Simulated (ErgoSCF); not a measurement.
**One shape, several levels: SiH3I (SMILES [SiH3]I)**

We compute a comparison of 4 runs (HF/STO-3G, HF/3-21G, BPW91(Ergo)/STO-3G, PBE with 40 % exact exchange/3-21G) of SiH3I. 

The calculation is run with ErgoSCF 3.8.

4 further runs of the same task are left out: 1 that didn't finish, 3 set aside as unsound or not needed.

## (1) The system as given

The species is SiH3I (5 atoms), meant as a singlet with charge 0. SMILES: `[SiH3]I`. The coordinates come from a PBE0-D4/def2-TZVP relaxation.

Bond lengths: Si1–I2 2.439 Å, Si1–H3 1.481 Å, Si1–H4 1.481 Å, Si1–H5 1.481 Å. Angles: I2–Si1–H3 108.5°, I2–Si1–H4 108.5°, I2–Si1–H5 108.4°, H3–Si1–H4 110.5°, H3–Si1–H5 110.5°, H4–Si1–H5 110.5°.

## (2) The energy at HF/STO-3G (run 1)

job.ego reads:

```
# HF on H3ISi
set_nthreads(1)
scf.output_mulliken_pop = 1
scf.use_diagonalization = 1
scf.max_number_of_iterations = 120
basis = "STO-3G"
tmpdir = "."
molecule_inline
Si  -0.31293865   0.13095802  -0.14607583
I    3.60503053  -1.74478413   1.39423993
H   -2.16260258   0.16818563   1.95378784
H   -1.26857315  -1.42806603  -2.26464779
H    0.23338118   2.73443370  -1.01534985
EOF
run "HF"
```

The basis set STO-3G is read from a file made from the Basis Set Exchange's data (not shown).

Command:

```console
$ ergo job.ego
```

Output:

```text
[...]
INSC SCF_general constructor, number of basis functions: 39
[...]
INSC Energy   1 =      -7361.94653567028
[...]
INDE E_LUMO =          0.29749756594
[...]
INSC Energy   9 =      -7138.07663314391  ( diff     -0.000000000030013 )
[...]
RESC CONVERGED after   9 iterations.
RESC FINAL ENERGY:      -7138.07663314391
[...]
INSC SCF: dipole_moment_x [atomic units] =      -0.88588593
INSC SCF: dipole_moment_y [atomic units] =       0.42407474
INSC SCF: dipole_moment_z [atomic units] =      -0.34831163
[...]
```

Run time: 3.9 s. Hardware: 1 thread of Intel Xeon 6975P-C (Granite Rapids), shared host; peak memory 0.26 GiB.

## (3) The energy at HF/3-21G (run 2)

geom.xyz reads:

```xyz
5

Si    -0.165600     0.069300    -0.077300
I      1.907700    -0.923300     0.737800
H     -1.144400     0.089000     1.033900
H     -0.671300    -0.755700    -1.198400
H      0.123500     1.447000    -0.537300
```

input.ego reads:

```
# H3ISi
set_nthreads(1)
molecule "geom.xyz"
scf.output_mulliken_pop = 1
scf.use_diagonalization = 1
scf.max_number_of_iterations = 120
tmpdir = "."
basis = "3-21G"
run "HF"
```

The basis set 3-21G is read from a file made from the Basis Set Exchange's data (not shown).

Command:

```console
$ ergo input.ego
```

Output:

```text
[...]
INSC SCF_general constructor, number of basis functions: 50
[...]
INSC Energy   1 =      -6066.91245970753
[...]
INDE E_LUMO =          0.08885542348
[...]
INSC Energy  15 =      -7176.44764535928  ( diff     -0.000000000050932 )
[...]
RESC CONVERGED after  15 iterations.
RESC FINAL ENERGY:      -7176.44764535928
[...]
INSC SCF: dipole_moment_x [atomic units] =      -0.69938499
INSC SCF: dipole_moment_y [atomic units] =       0.33479441
INSC SCF: dipole_moment_z [atomic units] =      -0.27498299
[...]
```

It took 8.4 s on 1 thread of Intel Xeon 6975P-C (Granite Rapids), shared host; peak memory 0.26 GiB.

## (4) A single-point energy at BPW91(Ergo)/STO-3G (run 3)

geom.xyz is that of step 3.

ergo.in reads:

```
set_nthreads("env")
basis = "STO-3G"
scf.max_number_of_iterations = 80
scf.output_mulliken_pop = 1
spin_polarization = 0
tmpdir = "."
scf.use_diagonalization = 1
XC.type = "Turbo"
molecule "geom.xyz"
run "BPW91"
```

The basis set STO-3G is read from a file made from the Basis Set Exchange's data (not shown).

Command:

```console
$ ergo ergo.in
```

Output:

```text
[...]
INDF Weighted mixed functional:
[...]
INSC Energy   1 =      -7351.81450107857
[...]
INDE E_LUMO =          0.09258622328
[...]
INSC Energy  14 =      -7141.12196609288  ( diff     -0.000000000007276 )
[...]
RESC CONVERGED after  14 iterations.
RESC FINAL ENERGY:      -7141.12196609288
[...]
INSC SCF: dipole_moment_x [atomic units] =      -0.76515212
INSC SCF: dipole_moment_y [atomic units] =       0.36628319
INSC SCF: dipole_moment_z [atomic units] =      -0.30083838
[...]
```

It took 3.6 s on 1 thread of Intel Xeon 6975P-C (Granite Rapids), shared host; peak memory 0.26 GiB.

## (5) The excited states at PBE with 40 % exact exchange/3-21G (run 4)

molecule.xyz reads:

```xyz
5

Si    -0.165600     0.069300    -0.077300
I      1.907700    -0.923300     0.737800
H     -1.144400     0.089000     1.033900
H     -0.671300    -0.755700    -1.198400
H      0.123500     1.447000    -0.537300
```

Command:

```console
$ ergo -m molecule.xyz -e 'set_nthreads("env")' -e 'tmpdir = "."' -e 'XC.type = "LMG"' -e 'scf.output_mulliken_pop = 1' -e 'scf.max_number_of_iterations = 80' -e 'spin_polarization = 0' -e 'lr.max_iterations = 30' -e 'basis = "3-21G"' -e 'get_excited_state "Combine hf=0.4 pbex=0.6 pbec=1" 2'
```

Output:

```text
[...]
INDF Weighted mixed functional:
[...]
INSC Energy   1 =      -6075.01749878443
[...]
INDE PURIFICATION CONVERGED after 49 iterations
[...]
INDE PURIFICATION CONVERGED after 98 iterations
[...]
INDE PURIFICATION CONVERGED after 31 iterations
[...]
INDE PURIFICATION CONVERGED after 31 iterations
[...]
INDE E(LUMO) - E(HOMO) <=          0.36310183981 =          9.88050445685 eV
[...]
INSC Energy  15 =      -7179.36256139886  ( diff     -0.000000000013642 )
[...]
RESC CONVERGED after  15 iterations.
RESC FINAL ENERGY:      -7179.36256139886
[...]
INSC SCF: dipole_moment_x [atomic units] =      -0.60421967
INSC SCF: dipole_moment_y [atomic units] =       0.28924407
INSC SCF: dipole_moment_z [atomic units] =      -0.23755857
[...]
```

The script printed:

```text
Step  1: ssize:   4 |r|=    0.0455696 shift=  0.211263
Step  2: ssize:   8 |r|=    0.0114269 shift=  0.209555
Step  3: ssize:  12 |r|=   0.00232297 shift=  0.209437
STATE 1 TRANSITION MOMENT:             0.033902 ENERGY             5.698870 eV
STATE 2 TRANSITION MOMENT:          -0.00091489 ENERGY             5.698909 eV
STATE 1 TRANSITION MOMENT:            0.0433941 ENERGY             5.698870 eV
STATE 2 TRANSITION MOMENT:            0.0397366 ENERGY             5.698909 eV
STATE 1 TRANSITION MOMENT:           -0.0334001 ENERGY             5.698870 eV
STATE 2 TRANSITION MOMENT:            0.0506926 ENERGY             5.698909 eV
Eigenvalue  1:     0.209429597 Tran.Mom.:    0.0644046585
Eigenvalue  2:     0.209431059 Tran.Mom.:    0.0644172081
```

Wall time 15 s (1 thread of Intel Xeon 6975P-C (Granite Rapids), shared host); peak memory 0.26 GiB.

The roots found:

| excited state | energy (eV) | strength |
| --- | --- | --- |
| 1 | 5.699 | 0.0006 |
| 2 | 5.699 | 0.0006 |

## (6) Overview of the runs

| run | level | iteration cap | integration grid | energy (Eh) | dipole moment (D) | wall time |
| --- | --- | --- | --- | --- | --- | --- |
| 1 | HF/STO-3G | 120 | – | -7138.076633 | 2.65 | 3.9 s |
| 2 | HF/3-21G | 120 | – | -7176.447645 | 2.09 | 8.4 s |
| 3 | BPW91(Ergo)/STO-3G | 80 | Turbo | -7141.121966 | 2.29 | 3.6 s |
| 4 | PBE with 40 % exact exchange/3-21G | 80 | LMG | -7179.362561 | 1.81 | 15 s |

## (7) Outcome

| quantity | value |
| --- | --- |
| run 4: total energy | -7179.36256 Eh |
| run 4: dipole moment | 1.81 D |
| run 4: lowest excitation energy | 5.70 eV |

The dipole moment (its size) runs from 1.81 D (PBE with 40 % exact exchange/3-21G) to 2.65 D (HF/STO-3G). The two ends differ in method and basis. Totals of different functionals can't be ranked against each other. In runs 1, 3 the basis is minimal, so the values are rough. In runs 1, 2, 3, 4 relativity is left out where basis or elements ask for it. All runs together took 31 s, the longest 15 s.
